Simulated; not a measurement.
# C62N defect cell: single point

The task, for C62N defect cell: 3 runs in a chain (single point).

Computed with an electronic-structure code (DFT HSE06, scalar-relativistic, plane waves, PAW, and further levels as typed in the inputs, unless a step's input says otherwise).

## (1) The structure to begin with

The structure is trigonal, space group R3m (No. 160). The conventional cell has a = 10.102 Å, b = 10.102 Å, c = 12.372 Å, α = 90.00°, β = 90.00°, γ = 120.00°. N (site symmetry 3m) is surrounded by 3 C at 1.48 Å. C (site symmetry m) has 1 N at 1.48 Å and 3 C at 1.55 to 1.56 Å as nearest neighbours. Around C (site symmetry m) lie 4 C at 1.54 to 1.56 Å. Around C (site symmetry m) lie 4 C at 1.54 Å. Around C (site symmetry m) lie 4 C at 1.54 to 1.55 Å. C (site symmetry 1) is surrounded by 4 C at 1.48 to 1.55 Å. C (site symmetry 1) has 4 C at 1.54 to 1.56 Å as nearest neighbours. C (site symmetry m) has 4 C at 1.55 Å as nearest neighbours. Only part of the 19 independent sites is listed.

The input asks for a charge of -1 e on the cell.

Structure file:

```cif
data_structure
_symmetry_space_group_name_H-M 'P 1'
_symmetry_Int_Tables_number 1
_cell_length_a 7.1431
_cell_length_b 7.1431
_cell_length_c 7.1431
_cell_angle_alpha 90.000
_cell_angle_beta 90.000
_cell_angle_gamma 90.000
_cell_volume 364.47
loop_
_atom_site_label
_atom_site_type_symbol
_atom_site_fract_x
_atom_site_fract_y
_atom_site_fract_z
_atom_site_occupancy
N1 N 0.13467 0.13467 0.13467 1
C1 C 0.00370 0.24832 0.24832 1
C2 C 0.12558 0.37594 0.37594 1
C3 C 0.24832 0.00370 0.24832 1
C4 C 0.37594 0.12558 0.37594 1
C5 C 0.24832 0.24832 0.00370 1
C6 C 0.37594 0.37594 0.12558 1
C7 C 0.99996 0.99996 0.50025 1
C8 C 0.12419 0.12419 0.62635 1
C9 C 0.99700 0.24889 0.75084 1
C10 C 0.12332 0.37328 0.87669 1
C11 C 0.24889 0.99700 0.75084 1
C12 C 0.37328 0.12332 0.87669 1
C13 C 0.24968 0.24968 0.50107 1
C14 C 0.37487 0.37487 0.62583 1
C15 C 0.99996 0.50025 0.99996 1
C16 C 0.12419 0.62635 0.12419 1
C17 C 0.99700 0.75084 0.24889 1
C18 C 0.12332 0.87669 0.37328 1
C19 C 0.24968 0.50107 0.24968 1
C20 C 0.37487 0.62583 0.37487 1
C21 C 0.24889 0.75084 0.99700 1
C22 C 0.37328 0.87669 0.12332 1
C23 C 0.99990 0.49942 0.49942 1
C24 C 0.12493 0.62401 0.62401 1
C25 C 0.00149 0.75129 0.75129 1
C26 C 0.13869 0.86223 0.86223 1
C27 C 0.24993 0.49888 0.75105 1
C28 C 0.37671 0.62356 0.87606 1
C29 C 0.24993 0.75105 0.49888 1
C30 C 0.37671 0.87606 0.62356 1
C31 C 0.50025 0.99996 0.99996 1
C32 C 0.62635 0.12419 0.12419 1
C33 C 0.50107 0.24968 0.24968 1
C34 C 0.62583 0.37487 0.37487 1
C35 C 0.75084 0.99700 0.24889 1
C36 C 0.87669 0.12332 0.37328 1
C37 C 0.75084 0.24889 0.99700 1
C38 C 0.87669 0.37328 0.12332 1
C39 C 0.49942 0.99990 0.49942 1
C40 C 0.62401 0.12493 0.62401 1
C41 C 0.49888 0.24993 0.75105 1
C42 C 0.62356 0.37671 0.87606 1
C43 C 0.75129 0.00149 0.75129 1
C44 C 0.86223 0.13869 0.86223 1
C45 C 0.75105 0.24993 0.49888 1
C46 C 0.87606 0.37671 0.62356 1
C47 C 0.49942 0.49942 0.99990 1
C48 C 0.62401 0.62401 0.12493 1
C49 C 0.49888 0.75105 0.24993 1
C50 C 0.62356 0.87606 0.37671 1
C51 C 0.75105 0.49888 0.24993 1
C52 C 0.87606 0.62356 0.37671 1
C53 C 0.75129 0.75129 0.00149 1
C54 C 0.86223 0.86223 0.13869 1
C55 C 0.50027 0.50027 0.50027 1
C56 C 0.62584 0.62584 0.62584 1
C57 C 0.50063 0.75034 0.75034 1
C58 C 0.62598 0.87593 0.87593 1
C59 C 0.75034 0.50063 0.75034 1
C60 C 0.87593 0.62598 0.87593 1
C61 C 0.75034 0.75034 0.50063 1
C62 C 0.87593 0.87593 0.62598 1
```

## (2) Single point: C62N defect cell, total moment held at 2 μB, charge -1

It takes the final geometry of an earlier run.

input.yaml reads:

```yaml
crystal:
  lattice:
    - [7.1431, 0.0, 0.0]
    - [0.0, 7.1431, 0.0]
    - [0.0, 0.0, 7.1431]
  atoms:
    - { symbol: "N", position: [0.1346728541, 0.1346728532, 0.1346728607] }
    - { symbol: C, position: [0.003697942, 0.2483235436, 0.2483235405] }
    - { symbol: C, position: [0.1255759492, 0.3759400992, 0.3759400976] }
    - { symbol: C, position: [0.2483235424, 0.0036979432, 0.2483235399] }
    - { symbol: C, position: [0.3759400994, 0.1255759492, 0.3759400978] }
    - { symbol: C, position: [0.248323545, 0.2483235452, 0.0036979348] }
    - { symbol: C, position: [0.3759400943, 0.3759400942, 0.1255759485] }
    - { symbol: C, position: [-4.36857e-05, -4.36854e-05, 0.50024611] }
    - { symbol: C, position: [0.1241901548, 0.1241901549, 0.626351254] }
    - { symbol: C, position: [-0.002998514, 0.2488888725, 0.7508368611] }
    - { symbol: C, position: [0.1233176618, 0.3732799238, 0.8766922029] }
    - { symbol: C, position: [0.2488888727, -0.0029985139, 0.7508368614] }
    - { symbol: C, position: [0.3732799241, 0.1233176623, 0.8766922029] }
    - { symbol: C, position: [0.2496760797, 0.2496760797, 0.5010678695] }
    - { symbol: C, position: [0.374874053, 0.3748740534, 0.6258312855] }
    - { symbol: C, position: [-4.36868e-05, 0.5002461101, -4.36857e-05] }
    - { symbol: C, position: [0.1241901536, 0.6263512551, 0.1241901536] }
    - { symbol: C, position: [-0.0029985134, 0.7508368631, 0.2488888712] }
    - { symbol: C, position: [0.123317665, 0.8766922037, 0.3732799244] }
    - { symbol: C, position: [0.2496760771, 0.5010678692, 0.2496760783] }
    - { symbol: C, position: [0.3748740518, 0.6258312841, 0.3748740534] }
    - { symbol: C, position: [0.2488888721, 0.7508368612, -0.0029985144] }
    - { symbol: C, position: [0.3732799245, 0.8766922026, 0.123317662] }
    - { symbol: C, position: [-9.74368e-05, 0.4994236196, 0.4994236184] }
    - { symbol: C, position: [0.1249284793, 0.6240131948, 0.6240131962] }
    - { symbol: C, position: [0.0014895513, 0.7512944206, 0.7512944215] }
    - { symbol: C, position: [0.1386940705, 0.862227533, 0.8622275329], spin: 0.66 }
    - { symbol: C, position: [0.2499324269, 0.4988817362, 0.7510509938] }
    - { symbol: C, position: [0.3767090112, 0.6235636485, 0.8760639361] }
    - { symbol: C, position: [0.2499324269, 0.7510509921, 0.4988817382] }
    - { symbol: C, position: [0.376709011, 0.8760639363, 0.6235636483] }
    - { symbol: C, position: [0.5002461102, -4.36865e-05, -4.36859e-05] }
    - { symbol: C, position: [0.6263512557, 0.1241901537, 0.1241901538] }
    - { symbol: C, position: [0.5010678699, 0.2496760771, 0.2496760783] }
    - { symbol: C, position: [0.6258312839, 0.3748740517, 0.3748740537] }
    - { symbol: C, position: [0.7508368633, -0.0029985133, 0.2488888712] }
    - { symbol: C, position: [0.876692203, 0.1233176653, 0.3732799245] }
    - { symbol: C, position: [0.7508368622, 0.2488888718, -0.0029985148] }
    - { symbol: C, position: [0.8766922033, 0.3732799244, 0.1233176614] }
    - { symbol: C, position: [0.4994236198, -9.74367e-05, 0.4994236188] }
    - { symbol: C, position: [0.6240131948, 0.1249284798, 0.6240131956] }
    - { symbol: C, position: [0.4988817368, 0.2499324272, 0.7510509936] }
    - { symbol: C, position: [0.6235636485, 0.3767090114, 0.8760639359] }
    - { symbol: C, position: [0.7512944218, 0.0014895515, 0.7512944221] }
    - { symbol: C, position: [0.8622275329, 0.1386940708, 0.8622275316], spin: 0.66 }
    - { symbol: C, position: [0.7510509916, 0.2499324269, 0.4988817378] }
    - { symbol: C, position: [0.8760639359, 0.3767090113, 0.623563648] }
    - { symbol: C, position: [0.4994236156, 0.4994236152, -9.74364e-05] }
    - { symbol: C, position: [0.624013193, 0.6240131929, 0.124928481] }
    - { symbol: C, position: [0.4988817373, 0.7510509917, 0.2499324292] }
    - { symbol: C, position: [0.6235636498, 0.8760639364, 0.3767090098] }
    - { symbol: C, position: [0.7510509924, 0.4988817367, 0.2499324292] }
    - { symbol: C, position: [0.8760639365, 0.6235636502, 0.3767090098] }
    - { symbol: C, position: [0.751294421, 0.7512944211, 0.0014895536] }
    - { symbol: C, position: [0.8622275334, 0.8622275332, 0.1386940688], spin: 0.66 }
    - { symbol: C, position: [0.5002725556, 0.5002725559, 0.5002725566] }
    - { symbol: C, position: [0.6258368322, 0.6258368323, 0.6258368316] }
    - { symbol: C, position: [0.5006336171, 0.7503417206, 0.7503417208] }
    - { symbol: C, position: [0.6259764091, 0.8759318373, 0.8759318395] }
    - { symbol: C, position: [0.7503417201, 0.5006336171, 0.7503417209] }
    - { symbol: C, position: [0.8759318372, 0.625976409, 0.8759318393] }
    - { symbol: C, position: [0.7503417209, 0.7503417209, 0.5006336162] }
    - { symbol: C, position: [0.8759318387, 0.875931838, 0.6259764093] }
  symmetry: { detect: false }
magnetization:
  spin_polarized: true
  initial_magnetization: 2.0
  spin_locking: { lock_magnetization: hard }
total_charge: -1
scf:
  occupations:
    method: fixed
    excite:
      from: { channel: down, k: 0, band: v2, track: overlap }
      to: { channel: down, k: 0, band: v1, track: overlap }
output:
  forces: true
  stress: false
  eigenvalues: true
  populations: true
kpoints:
  mp_grid: { grid: [1, 1, 1] }
hamiltonian:
  xc: hse06
```

Command:

```bash
> dft run input.yaml --threads 2 --pin off --max-ram 8192MiB --backend cpu --events-out ev --progress --plain --runs-dir out
```

What it wrote (excerpt; [...] marks lines left out):

```text
Warning: ΔSCF scf.occupations.excite.from is followed by overlap, and this run imposes no symmetry: the input sets `crystal.symmetry.detect: false`. Nothing then holds the Hamiltonian to the crystal's symmetry: the discretisation can split a degenerate level, and a run that follows one of [...]
Pseudopotentials: kind: paw
Pseudopotential: N, paw, valence charge 5, recommended cutoff 420 eV (normal), N.paw
Pseudopotential: C, paw, valence charge 4, recommended cutoff 420 eV (normal), C.paw
Functional definition: HSE06
[...]
davidson cushion auto → on  (no smearing: the cushion is to keep the highest requested band from converging to the state above it; pin scf.eigensolver.cushion to override)
Crystal: 63 atoms, lattice volume = 364.469 Å³
Basis set: ecut = 420 eV, 7123 PW (Γ), exchange–correlation on 96×96×96 points (8 copies of the dense FFT grid, shifted against one another)
Bands: 191, of which v1, the nominal top of the filled ones, is band 127 counted from 1 (126 counted from 0)
Symmetry: 1 space group operations
k-points: 1
Excitation: hole v2 ↓ at k 0, (0, 0, 0); particle v1 ↓ at k 0, (0, 0, 0); 1.000000e0 electrons a cell; the bands as a deck names them, k counted from 0 among the points solved; in brackets its point in fractional reciprocal coordinates
[...]
Starting moments: Σ|m| = 2 μB on 63 of 63 sites
[...]
    13      C      3.9995     0.0005
    14      C      3.9935     0.0052
    15      C      3.9913    -0.0046
    16      C      3.9950     0.0077
    17      C      3.9832    -0.0255
    18      C      3.9921     0.0120
    19      C      3.9995     0.0005
    20      C      3.9935     0.0052
    21      C      3.9776    -0.0098
    22      C      3.9918     0.0103
    23      C      4.0008     0.0135
    24      C      4.0046     0.0158
    25      C      3.9775    -0.0008
    26      C      4.3002     0.2195
    27      C      3.9987    -0.0025
    28      C      4.0019     0.0209
    29      C      3.9987    -0.0025
    30      C      4.0019     0.0209
    31      C      3.9912    -0.0049
    32      C      3.9950     0.0128
    33      C      3.9999    -0.0021
    34      C      3.9941     0.0029
    35      C      3.9837    -0.0306
    36      C      3.9955     0.0100
    37      C      3.9837    -0.0306
    38      C      3.9955     0.0100
    39      C      4.0022     0.0079
    40      C      3.9963     0.0407
    41      C      3.9988    -0.0027
    42      C      3.9944     0.0422
    43      C      3.9820    -0.0225
    44      C      4.1073     0.6267
    45      C      3.9996    -0.0051
    46      C      3.9962     0.0395
    47      C      4.0022     0.0079
    48      C      3.9963     0.0408
    49      C      3.9988    -0.0027
    50      C      3.9944     0.0422
    51      C      3.9996    -0.0051
    52      C      3.9962     0.0395
    53      C      3.9820    -0.0225
    54      C      4.1072     0.6269
    55      C      3.9998     0.0008
    56      C      3.9931     0.0068
    57      C      3.9991    -0.0027
    58      C      3.9853     0.0184
    59      C      3.9997    -0.0024
    60      C      3.9884     0.0114
    61      C      3.9997    -0.0024
    62      C      3.9884     0.0114
  spilling = 0.003949 (of n_electrons = 254.000000)
```

Run time: 6.7 min. Hardware: 2 threads of Intel Xeon at 2.30GHz, shared host; peak memory 1.1 GiB.

## (3) Single point: PBE

It takes the final geometry of an earlier run.

input.yaml reads:

```yaml
crystal:
  lattice:
    - [7.1431, 0.0, 0.0]
    - [0.0, 7.1431, 0.0]
    - [0.0, 0.0, 7.1431]
  atoms:
    - { symbol: "N", position: [0.1376017401, 0.1376017401, 0.1376017401] }
    - { symbol: C, position: [0.0061330304, 0.2498179349, 0.2498179349] }
    - { symbol: C, position: [0.1253277676, 0.3765589771, 0.3765589771] }
    - { symbol: C, position: [0.2498179349, 0.0061330304, 0.2498179349] }
    - { symbol: C, position: [0.3765589771, 0.1253277676, 0.3765589771] }
    - { symbol: C, position: [0.2498179349, 0.2498179349, 0.0061330304] }
    - { symbol: C, position: [0.3765589771, 0.3765589771, 0.1253277676] }
    - { symbol: C, position: [-0.0001075377, -0.0001075377, 0.4999678528] }
    - { symbol: C, position: [0.1242714149, 0.1242714149, 0.6261649504] }
    - { symbol: C, position: [-0.0016478119, 0.2474271799, 0.7520168518] }
    - { symbol: C, position: [0.1235760004, 0.3727996155, 0.8774045856] }
    - { symbol: C, position: [0.2474271799, -0.0016478119, 0.7520168518] }
    - { symbol: C, position: [0.3727996155, 0.1235760004, 0.8774045856] }
    - { symbol: C, position: [0.2500225507, 0.2500225507, 0.501439035] }
    - { symbol: C, position: [0.3746419972, 0.3746419972, 0.6258803278] }
    - { symbol: C, position: [-0.0001075377, 0.4999678528, -0.0001075377] }
    - { symbol: C, position: [0.1242714149, 0.6261649504, 0.1242714149] }
    - { symbol: C, position: [-0.0016478119, 0.7520168518, 0.2474271799] }
    - { symbol: C, position: [0.1235760004, 0.8774045856, 0.3727996155] }
    - { symbol: C, position: [0.2500225507, 0.501439035, 0.2500225507] }
    - { symbol: C, position: [0.3746419972, 0.6258803278, 0.3746419972] }
    - { symbol: C, position: [0.2474271799, 0.7520168518, -0.0016478119] }
    - { symbol: C, position: [0.3727996155, 0.8774045856, 0.1235760004] }
    - { symbol: C, position: [-2.41233e-05, 0.4998869101, 0.4998869101] }
    - { symbol: C, position: [0.1239498092, 0.6235811722, 0.6235811722] }
    - { symbol: C, position: [0.0012519524, 0.7503314061, 0.7503314061] }
    - { symbol: C, position: [0.1327876917, 0.8642391004, 0.8642391004], spin: 0.66 }
    - { symbol: C, position: [0.2495544283, 0.4989207688, 0.7509710393] }
    - { symbol: C, position: [0.3754704049, 0.6240844405, 0.8753911625] }
    - { symbol: C, position: [0.2495544283, 0.7509710393, 0.4989207688] }
    - { symbol: C, position: [0.3754704049, 0.8753911625, 0.6240844405] }
    - { symbol: C, position: [0.4999678528, -0.0001075377, -0.0001075377] }
    - { symbol: C, position: [0.6261649504, 0.1242714149, 0.1242714149] }
    - { symbol: C, position: [0.501439035, 0.2500225507, 0.2500225507] }
    - { symbol: C, position: [0.6258803278, 0.3746419972, 0.3746419972] }
    - { symbol: C, position: [0.7520168518, -0.0016478119, 0.2474271799] }
    - { symbol: C, position: [0.8774045856, 0.1235760004, 0.3727996155] }
    - { symbol: C, position: [0.7520168518, 0.2474271799, -0.0016478119] }
    - { symbol: C, position: [0.8774045856, 0.3727996155, 0.1235760004] }
    - { symbol: C, position: [0.4998869101, -2.41233e-05, 0.4998869101] }
    - { symbol: C, position: [0.6235811722, 0.1239498092, 0.6235811722] }
    - { symbol: C, position: [0.4989207688, 0.2495544283, 0.7509710393] }
    - { symbol: C, position: [0.6240844405, 0.3754704049, 0.8753911625] }
    - { symbol: C, position: [0.7503314061, 0.0012519524, 0.7503314061] }
    - { symbol: C, position: [0.8642391004, 0.1327876917, 0.8642391004], spin: 0.66 }
    - { symbol: C, position: [0.7509710393, 0.2495544283, 0.4989207688] }
    - { symbol: C, position: [0.8753911625, 0.3754704049, 0.6240844405] }
    - { symbol: C, position: [0.4998869101, 0.4998869101, -2.41233e-05] }
    - { symbol: C, position: [0.6235811722, 0.6235811722, 0.1239498092] }
    - { symbol: C, position: [0.4989207688, 0.7509710393, 0.2495544283] }
    - { symbol: C, position: [0.6240844405, 0.8753911625, 0.3754704049] }
    - { symbol: C, position: [0.7509710393, 0.4989207688, 0.2495544283] }
    - { symbol: C, position: [0.8753911625, 0.6240844405, 0.3754704049] }
    - { symbol: C, position: [0.7503314061, 0.7503314061, 0.0012519524] }
    - { symbol: C, position: [0.8642391004, 0.8642391004, 0.1327876917], spin: 0.66 }
    - { symbol: C, position: [0.5000763743, 0.5000763743, 0.5000763743] }
    - { symbol: C, position: [0.6250508559, 0.6250508559, 0.6250508559] }
    - { symbol: C, position: [0.5000609681, 0.7501073318, 0.7501073318] }
    - { symbol: C, position: [0.6253609644, 0.8751654784, 0.8751654784] }
    - { symbol: C, position: [0.7501073318, 0.5000609681, 0.7501073318] }
    - { symbol: C, position: [0.8751654784, 0.6253609644, 0.8751654784] }
    - { symbol: C, position: [0.7501073318, 0.7501073318, 0.5000609681] }
    - { symbol: C, position: [0.8751654784, 0.8751654784, 0.6253609644] }
  symmetry: { detect: false }
magnetization:
  spin_polarized: true
  initial_magnetization: 2.0
  spin_locking: { lock_magnetization: hard }
total_charge: -1
scf:
  occupations:
    method: fixed
    excite:
      from: { channel: down, k: 0, band: v2, track: overlap }
      to: { channel: down, k: 0, band: v1, track: overlap }
output:
  forces: true
  stress: false
  eigenvalues: true
  populations: true
  write_density: true
  write_potential: true
  elf: true
  volumetric_format: npy
kpoints:
  mp_grid: { grid: [1, 1, 1] }
```

Command:

```bash
> dft run input.yaml --threads 2 --pin off --max-ram 8192MiB --backend cpu --events-out ev --progress --plain --runs-dir out
```

What it wrote (excerpt; [...] marks lines left out):

```text
Warning: ΔSCF scf.occupations.excite.from is followed by overlap, and this run imposes no symmetry: the input sets `crystal.symmetry.detect: false`. Nothing then holds the Hamiltonian to the crystal's symmetry: the discretisation can split a degenerate level, and a run that follows one of [...]
Pseudopotentials: kind: paw
Pseudopotential: N, paw, valence charge 5, recommended cutoff 420 eV (normal), N.paw
Pseudopotential: C, paw, valence charge 4, recommended cutoff 420 eV (normal), C.paw
Functional definition: PBE
[...]
this run first makes a single point of its ground state, on which scf.occupations.excite names its bands
Crystal: 63 atoms, lattice volume = 364.469 Å³
Basis set: ecut = 420 eV, 7123 PW (Γ)
Bands: 191, of which v1, the nominal top of the filled ones, is band 127 counted from 1 (126 counted from 0)
Symmetry: 1 space group operations
k-points: 1
[...]
Starting moments: Σ|m| = 2 μB on 63 of 63 sites
[...]
Basis set: ecut = 420 eV, 7123 PW (Γ), exchange–correlation on 96×96×96 points (8 copies of the dense FFT grid, shifted against one another)
[...]
WARN: ΔSCF particle: seed band 126 (bands are counted from 0) lies in a 2-fold degenerate manifold [126, 127] at 1.0e-4 eV resolution, on a gap of 1.36e0 eV certified (the least, over the bands outside them, of the distance in energy less both bands' residual norms) and a largest residual [...]
    26      C      4.1768     0.4361
    27      C      3.9990    -0.0015
    28      C      3.9998     0.0336
    29      C      3.9990    -0.0015
    30      C      3.9998     0.0336
    31      C      3.9919    -0.0029
    32      C      3.9955     0.0089
    33      C      4.0007     0.0010
    34      C      3.9941     0.0058
    35      C      3.9846    -0.0128
    36      C      3.9934     0.0113
    37      C      3.9846    -0.0128
    38      C      3.9934     0.0113
    39      C      4.0016     0.0122
    40      C      3.9988     0.0332
    41      C      3.9990    -0.0015
    42      C      3.9998     0.0336
    43      C      3.9821    -0.0058
    44      C      4.1768     0.4361
    45      C      3.9990    -0.0015
    46      C      3.9998     0.0336
    47      C      4.0016     0.0122
    48      C      3.9988     0.0332
    49      C      3.9990    -0.0015
    50      C      3.9998     0.0336
    51      C      3.9990    -0.0015
    52      C      3.9998     0.0336
    53      C      3.9821    -0.0058
    54      C      4.1768     0.4361
    55      C      3.9997     0.0021
    56      C      3.9940     0.0088
    57      C      3.9990    -0.0005
    58      C      3.9872     0.0139
    59      C      3.9990    -0.0005
    60      C      3.9872     0.0139
    61      C      3.9990    -0.0005
    62      C      3.9872     0.0139
  spilling = 0.003793 (of n_electrons = 254.000000)
```

It took 51 s on 2 threads of Intel Xeon at 2.30GHz, shared host; peak memory 0.71 GiB.

(Continued in part 2 of 2.)
